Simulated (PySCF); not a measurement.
# C3H9AlF2OS: a tour of settings, part 2 of 2

PySCF 2.14.0. Atoms count from 0. Earlier steps stand in the parts before.

## Step 5: J couplings: KT3/def2-SVPD

What the job is given:

```
{"job": {"kind": "j", "xc": "KT3", "basis": "def2-SVPD"}, "charge": 0, "multiplicity": 1}
C     -2.207368    -1.437163     0.431959
S     -0.961436    -0.848350    -0.748128
C     -1.291862     0.933560    -0.695599
Al     0.817179    -0.690990     0.957679
O      1.968581     0.165908     0.083647
C      2.802659     0.927833    -0.586374
F      2.149397     1.617447    -1.567876
F      3.346189     1.888639     0.203404
H     -2.196795    -2.521296     0.388261
H     -1.958680    -1.104274     1.437983
H     -3.181236    -1.064666     0.129600
H     -0.638976     1.398299    -1.429376
H     -1.069305     1.325311     0.298800
H     -2.330532     1.107276    -0.960109
H     -0.009866     0.121841     1.993800
H      1.119877    -2.192286     1.120470
H      3.635176     0.384942    -1.068050
```

With the program's defaults for keys left out, this is: KT3/def2-SVPD indirect spin-spin coupling, non-relativistic, gas phase.

The program printed:

```text
coarse grid: 15344 points
cycle   1  E = -1044.4791130555  dE =  7.619e-01  |g| = 1.130e+00  |ddm| = 6.784e+00
cycle   2  E = -1043.8602598660  dE =  6.189e-01  |g| = 2.119e+00  |ddm| = 3.968e+00
cycle   3  E = -1044.7073748584  dE = -8.471e-01  |g| = 2.085e-01  |ddm| = 2.985e+00
cycle   4  E = -1044.7137121710  dE = -6.337e-03  |g| = 1.378e-01  |ddm| = 4.139e-01
cycle   5  E = -1044.7171055982  dE = -3.393e-03  |g| = 2.267e-02  |ddm| = 1.487e-01
cycle   6  E = -1044.7172236577  dE = -1.181e-04  |g| = 5.861e-03  |ddm| = 4.544e-02
cycle   7  E = -1044.7172326401  dE = -8.982e-06  |g| = 1.470e-03  |ddm| = 1.339e-02
final grid: 140024 points
cycle   8  E = -1044.9485111157  dE = -3.611e-05  |g| = 3.267e-02  |ddm| = 2.874e-01
cycle   9  E = -1044.9479459226  dE =  5.652e-04  |g| = 6.523e-02  |ddm| = 8.222e-02
cycle  10  E = -1044.9486877094  dE = -7.418e-04  |g| = 3.517e-03  |ddm| = 5.859e-02
cycle  11  E = -1044.9486903867  dE = -2.677e-06  |g| = 6.464e-04  |ddm| = 5.810e-03
cycle  12  E = -1044.9486904698  dE = -8.310e-08  |g| = 1.129e-04  |ddm| = 1.620e-03
cycle  13  E = -1044.9486904730  dE = -3.116e-09  |g| = 3.981e-05  |ddm| = 4.175e-04
cycle  14  E = -1044.9486904734  dE = -4.484e-10  |g| = 1.109e-05  |ddm| = 1.107e-04
converged SCF energy = -1044.9486904734

Indirect spin-spin couplings (Hz)
  i      j    bonds     total        FC       PSO       DSO        SD
  0 C    1 S    1    -10.571   -11.487     0.878     0.038         -
  0 C    2 C    2     -2.389    -2.368    -0.026     0.004         -
  0 C    3 Al   2      3.965     3.930     0.005     0.030         -
  0 C    4 O    3     -1.539    -1.620     0.056     0.025         -
  0 C    8 H    1    179.286   177.999     0.558     0.729         -
  0 C    9 H    1    186.539   185.336     0.422     0.782         -
  0 C   10 H    1    184.482   183.207     0.528     0.747         -
  0 C   11 H    3     11.309    11.535     0.220    -0.446         -
  0 C   12 H    3      1.471     1.402     0.004     0.065         -
  0 C   13 H    3      3.730     3.636     0.011     0.083         -
  0 C   14 H    3      6.705     6.607    -0.090     0.188         -
  0 C   15 H    3     -0.129    -0.169    -0.023     0.063         -
  1 S    2 C    1    -10.726   -11.627     0.860     0.041         -
  1 S    5 C    3     -0.134    -0.132     0.000    -0.002         -
  1 S    6 F    4      0.214     0.194    -0.022     0.023     0.019
  1 S    7 F    4      0.843     0.852     0.097    -0.050    -0.056
  1 S    8 H    2      4.494     4.152     0.368    -0.026         -
  1 S    9 H    2     -0.413    -0.540     0.158    -0.031         -
  1 S   10 H    2     -0.198    -0.393     0.232    -0.036         -
  1 S   11 H    2      4.399     4.038     0.370    -0.009         -
  1 S   12 H    2     -0.473    -0.568     0.117    -0.022         -
  1 S   13 H    2     -0.166    -0.327     0.194    -0.033         -
  1 S   14 H    2      1.119     1.204    -0.096     0.011         -
  1 S   15 H    2      6.515     6.576    -0.074     0.014         -
  2 C    3 Al   2     -1.610    -1.529    -0.114     0.032         -
  2 C    4 O    3      0.066     0.072     0.021    -0.027         -
  2 C    6 F    5      3.243     3.210    -0.204     0.187     0.051
  2 C    8 H    3     10.135    10.373     0.220    -0.458         -
  2 C    9 H    3      0.944     0.903     0.002     0.039         -
  2 C   10 H    3      4.065     3.964    -0.014     0.115         -
  2 C   11 H    1    182.925   181.705     0.402     0.818         -
  2 C   12 H    1    185.393   184.202     0.345     0.846         -
  2 C   13 H    1    184.159   182.853     0.525     0.782         -
  2 C   14 H    3     10.749    10.649    -0.112     0.212         -
  2 C   15 H    3      4.385     4.637     0.056    -0.309         -
  2 C   16 H    5      0.163     0.219     0.147    -0.203         -
  3 Al   5 C    2      3.114     2.865     0.338    -0.088         -
  3 Al   6 F    3     -1.732    -0.828    -0.658    -0.194    -0.052
  3 Al   7 F    3     -0.799    -0.115    -0.555    -0.200     0.070
  3 Al   8 H    3     -0.176    -0.171     0.013    -0.017         -
  3 Al   9 H    3      2.038     1.794    -0.106     0.351         -
  3 Al  10 H    3      3.825     3.894     0.192    -0.261         -
  3 Al  11 H    3     -0.208    -0.080    -0.116    -0.011         -
  3 Al  12 H    3      0.865     0.803    -0.292     0.355         -
  3 Al  13 H    3      1.113     1.275     0.118    -0.280         -
  3 Al  14 H    1    250.814   251.362    -1.046     0.498         -
  3 Al  15 H    1    248.555   249.131    -1.030     0.454         -
  3 Al  16 H    3      1.429     1.445     0.316    -0.333         -
  4 O    5 C    1      1.211    -2.500     3.940    -0.228         -
  4 O    6 F    2    -55.056   -59.363     6.637    -0.033    -2.297
  4 O    7 F    2    -55.605   -59.796     6.484    -0.015    -2.279
  4 O    8 H    4      0.169     0.078    -0.013     0.104         -
  4 O    9 H    4     -0.366    -0.437     0.004     0.066         -
  4 O   10 H    4     -1.317    -1.395    -0.051     0.129         -
  4 O   11 H    4     -0.195    -0.138     0.104    -0.161         -
  4 O   13 H    4      0.187     0.150    -0.071     0.107         -
  4 O   14 H    2    -13.115   -13.229     0.051     0.064         -
  4 O   15 H    2    -15.155   -15.259     0.041     0.063         -
  4 O   16 H    2    -15.413   -15.745     0.284     0.048         -
  5 C    6 F    1   -404.646  -397.091   -16.800     1.300     7.945
  5 C    7 F    1   -412.967  -401.823   -19.657     1.277     7.237
  5 C   14 H    3      0.071     0.184     0.097    -0.210         -
  5 C   15 H    3      2.886     2.990     0.115    -0.220         -
  5 C   16 H    1    288.228   287.299    -0.766     1.695         -
  6 F    7 F    2    363.504   324.673   -10.102    -0.236    49.169
  6 F    8 H    6     -0.221     0.159     0.293    -0.660    -0.013
  6 F    9 H    6     -0.240     0.105     0.172    -0.495    -0.022
  6 F   10 H    6     -0.415    -0.121     0.250    -0.543    -0.001
  6 F   11 H    6      2.083     1.480    -1.682     1.994     0.291
  6 F   12 H    6     -0.301    -0.299    -0.495     0.475     0.019
  6 F   13 H    6      0.506     0.567     0.199    -0.333     0.073
  6 F   14 H    4     -1.566    -1.060     0.144    -0.550    -0.100
  6 F   15 H    4      3.554     3.926     0.582    -1.003     0.048
  6 F   16 H    2    126.006   131.435    -1.625    -0.572    -3.232
  7 F    8 H    6     -0.325    -0.007     0.379    -0.709     0.013
  7 F    9 H    6     -0.253     0.015     0.173    -0.426    -0.015
  7 F   13 H    6     -0.323    -0.076     0.494    -0.716    -0.026
  7 F   14 H    4     -0.270     0.100    -0.097    -0.172    -0.102
  7 F   15 H    4      0.906     1.247     0.526    -0.907     0.041
  7 F   16 H    2    122.295   127.944    -1.749    -0.676    -3.225
  8 H    9 H    2    -14.735   -14.581     2.199    -2.353         -
  8 H   10 H    2    -15.662   -15.432     2.278    -2.509         -
  8 H   11 H    4      1.507     2.317     1.088    -1.899         -
  8 H   12 H    4     -1.180    -0.645     0.944    -1.479         -
  8 H   13 H    4     -0.715    -0.243     0.875    -1.346         -
  8 H   14 H    4     -0.165    -0.075     0.402    -0.492         -
  8 H   15 H    4      0.868     0.496    -0.312     0.684         -
  8 H   16 H    6     -0.298    -0.004     0.356    -0.650         -
  9 H   10 H    2    -12.437   -12.223     2.205    -2.419         -
  9 H   11 H    4     -1.183    -0.650     0.894    -1.426         -
  9 H   12 H    4      1.021     0.448    -0.764     1.338         -
  9 H   14 H    4     -0.434    -1.644    -1.423     2.632         -
  9 H   15 H    4      0.263     0.091    -0.330     0.503         -
  9 H   16 H    6     -0.357     0.005     0.443    -0.805         -
 10 H   11 H    4     -0.682    -0.228     0.845    -1.298         -
 10 H   12 H    4      0.171     0.104     0.169    -0.101         -
 10 H   13 H    4      0.806     0.124    -1.028     1.710         -
 10 H   14 H    4     -0.434    -0.432     0.422    -0.425         -
 10 H   15 H    4     -0.768    -0.351     0.682    -1.099         -
 10 H   16 H    6     -0.332     0.026     0.531    -0.888         -
 11 H   12 H    2    -15.197   -15.148     1.909    -1.959         -
 11 H   13 H    2    -15.756   -15.582     2.107    -2.281         -
 11 H   14 H    4     -0.278    -0.229     0.290    -0.338         -
 11 H   15 H    4     -0.987    -0.210     0.411    -1.189         -
 12 H   13 H    2    -12.233   -12.059     2.099    -2.273         -
 12 H   14 H    4     -0.457    -1.721    -1.565     2.829         -
 12 H   15 H    4     -0.715     0.190     0.181    -1.086         -
 12 H   16 H    6     -0.273     0.012     0.713    -0.999         -
 13 H   15 H    4      1.129     1.872     0.632    -1.374         -
 13 H   16 H    6     -0.278     0.060     0.759    -1.097         -
 14 H   15 H    2     25.114    26.811     0.182    -1.879         -
 14 H   16 H    4      0.544     1.166     0.832    -1.455         -
 15 H   16 H    4     -0.275    -0.121     0.207    -0.360         -
```

Run time: 60 s. Hardware: 1 thread of Intel Xeon Platinum 8488C, shared host; peak memory 0.78 GiB.

The basis is not made for couplings: without tight functions at the nuclei these values are rough.

Key values: J(C5,F6) -408.8 Hz, J(F6,F7) 363.5 Hz, J(C5,H16) 288.2 Hz (means over like pairs).

## Step 6: Nuclear shieldings: KT3/cc-pVDZ

Same as in step 5 but for these lines:

```diff
@@ -1,2 +1,2 @@
-{"job": {"kind": "j", "xc": "KT3", "basis": "def2-SVPD"}, "charge": 0, "multiplicity": 1}
+{"job": {"kind": "nmr", "xc": "KT3", "basis": "cc-pVDZ", "pop": false}, "charge": 0, "multiplicity": 1}
 C     -2.207368    -1.437163     0.431959
```

Level: GIAO KT3/cc-pVDZ NMR shielding, non-relativistic, gas phase.

The program printed:

```text
coarse grid: 15344 points
cycle   1  E = -1045.1286895868  dE =  8.710e-01  |g| = 1.182e+00  |ddm| = 7.687e+00
cycle   2  E = -1044.5532667731  dE =  5.754e-01  |g| = 2.103e+00  |ddm| = 4.174e+00
cycle   3  E = -1045.3725585397  dE = -8.193e-01  |g| = 2.207e-01  |ddm| = 2.694e+00
cycle   4  E = -1045.3802723534  dE = -7.714e-03  |g| = 1.259e-01  |ddm| = 4.388e-01
cycle   5  E = -1045.3830714836  dE = -2.799e-03  |g| = 2.147e-02  |ddm| = 1.738e-01
cycle   6  E = -1045.3831842824  dE = -1.128e-04  |g| = 5.237e-03  |ddm| = 4.941e-02
cycle   7  E = -1045.3831920049  dE = -7.723e-06  |g| = 1.054e-03  |ddm| = 1.187e-02
final grid: 140024 points
cycle   8  E = -1045.4392033808  dE = -6.754e-05  |g| = 2.391e-02  |ddm| = 9.622e-02
cycle   9  E = -1045.4389316001  dE =  2.718e-04  |g| = 4.565e-02  |ddm| = 7.822e-02
cycle  10  E = -1045.4392978687  dE = -3.663e-04  |g| = 3.252e-03  |ddm| = 5.316e-02
cycle  11  E = -1045.4393001778  dE = -2.309e-06  |g| = 6.201e-04  |ddm| = 5.681e-03
cycle  12  E = -1045.4393002532  dE = -7.542e-08  |g| = 1.425e-04  |ddm| = 1.306e-03
cycle  13  E = -1045.4393002578  dE = -4.618e-09  |g| = 2.347e-05  |ddm| = 2.698e-04
cycle  14  E = -1045.4393002580  dE = -1.401e-10  |g| = 8.494e-06  |ddm| = 7.564e-05
converged SCF energy = -1045.4393002580

GIAO shielding tensors (ppm)
atom      isotropic    diamagn.    paramagn.     s11        s22        s33       span
  0 C      175.331     247.725     -72.394    156.330    169.621    200.040     43.710
  1 S      638.411    1061.200    -422.789    503.272    647.257    764.705    261.433
  2 C      168.541     249.553     -81.013    153.820    156.497    195.305     41.485
  3 Al     496.965     798.727    -301.763    459.136    477.772    553.986     94.849
  4 O      219.364     399.433    -180.069    153.518    246.028    258.546    105.028
  5 C       84.847     240.062    -155.215     63.286     94.840     96.414     33.128
  6 F      260.637     477.300    -216.663    173.145    238.255    370.511    197.366
  7 F      256.191     470.472    -214.281    168.784    238.907    360.882    192.098
  8 H       29.920      29.735       0.185     25.141     26.527     38.093     12.953
  9 H       29.231      31.648      -2.417     23.885     28.679     35.130     11.245
 10 H       30.207      29.843       0.364     25.329     27.658     37.634     12.306
 11 H       29.118      32.830      -3.712     24.033     27.235     36.087     12.055
 12 H       28.926      33.700      -4.774     24.814     28.006     33.959      9.145
 13 H       29.901      31.227      -1.326     24.826     27.428     37.449     12.622
 14 H       27.791      33.127      -5.337     24.681     26.881     31.811      7.131
 15 H       27.644      31.513      -3.869     23.877     25.576     33.478      9.601
 16 H       25.033      26.405      -1.373     21.658     22.811     30.628      8.970
```

Wall time 33 s (1 thread of Intel Xeon Platinum 8488C, shared host); peak memory 0.69 GiB.

This run: σ C5 84.8, C0 171.9, S1 638, Al3 497.0, H16 25.03, H14 27.72 ppm (means over like atoms).

## Step 7: Run by run: NMR shifts

Shifts (ppm), means over like atoms, with basis size and wall time:

```csv
run,C5,C0,H16,H14,H8,O4,F6,functions,time
PBE0/pcSseg-1,118.7,23.6,6.70,4.10,2.35,116.9,-80.2,195,35 s
KT3/cc-pVDZ,111.4,24.4,6.77,4.09,2.25,118.6,-93.7,165,33 s
```

## Step 8: Side by side: spin-spin couplings

Couplings (Hz), each a mean over the pairs like the one named, with basis size and wall time:

| run | C5–F6 | Al3–H14 | C5–H16 | F6–F7 | C0–H8 | F6–H16 | O4–F6 | functions | time |
| --- | --- | --- | --- | --- | --- | --- | --- | --- | --- |
| B97-D/6-311G** | -353.9 | 274.8 | 198.4 | -2.9 | 129.0 | 74.5 | 5.2 | 214 | 80 s |
| KT3/def2-SVPD | -408.8 | 249.7 | 288.2 | 363.5 | 183.8 | 124.2 | -55.3 | 252 | 60 s |

## Step 9: Outcome

What follows sums up all 2 parts.

| quantity | value |
| --- | --- |
| ¹³C shifts against TMS (PBE0/pcSseg-1, means over atoms taken as alike) | 118.7, 23.6 ppm |
| ¹H shifts against TMS (PBE0/pcSseg-1, means over atoms taken as alike) | 6.70, 4.10, 2.35 ppm |
| ³³S shifts against CS2 (PBE0/pcSseg-1) | -111 ppm |
| ²⁷Al shifts against AlH4- (PBE0/pcSseg-1) | 49.4 ppm |
| ¹⁷O shifts against H2O (PBE0/pcSseg-1) | 116.9 ppm |
| ¹⁹F shifts against CFCl3 (PBE0/pcSseg-1, means over atoms taken as alike) | -80.2 ppm |
| lowest singlet (PBE0/def2-SVPD) | 6.29 eV (197 nm), f = 0.008 |
| brightest single state of those computed | state 6, 7.36 eV, f = 0.098 |
| lowest triplet | 5.91 eV |
| largest coupling of the table (B97-D/6-311G**) | ¹J(C,F) C5–F6, -353.9 Hz (mean over like pairs) |
| range of the shift of F6 (with its like atoms) | -93.7 to -80.2 ppm |
| range of J(C5,F6), mean over like pairs | -408.8 to -353.9 Hz |

What this shows: Single values in the summary come from the first sound run of each kind (PBE0/pcSseg-1; PBE0/def2-SVPD; B97-D/6-311G**), which need not be the best level. At PBE0/pcSseg-1: The largest span, 296 ppm, is at S1, where the paramagnetic term is -446 ppm. The first singlet state (HOMO→LUMO 0.78, HOMO−1→LUMO 0.16) lies at 6.29 eV and is weak; of the 6 states computed, the strongest absorption comes from state 6 at 7.36 eV (the last computed, so partners may be missing). The lowest triplet lies 0.38 eV below the lowest singlet (triplets in Tamm-Dancoff, singlets in full TDDFT). Couplings across rotatable bonds belong to this one conformer; where others are populated, the observed values are averages. Density functionals describe couplings to fluorine poorly, F–F couplings above all, so those rows are rough. Among the atoms with a shift in every run: Across the 2 runs the shift of F6 (with its like atoms) moves most, between -93.7 (KT3/cc-pVDZ) and -80.2 ppm (PBE0/pcSseg-1). Part of that comes from the computed reference. The coupling C5–F6, as a mean over pairs of its kind, runs from -408.8 Hz (KT3/def2-SVPD) to -353.9 Hz (B97-D/6-311G**). Couplings from bases without tight functions are rough.
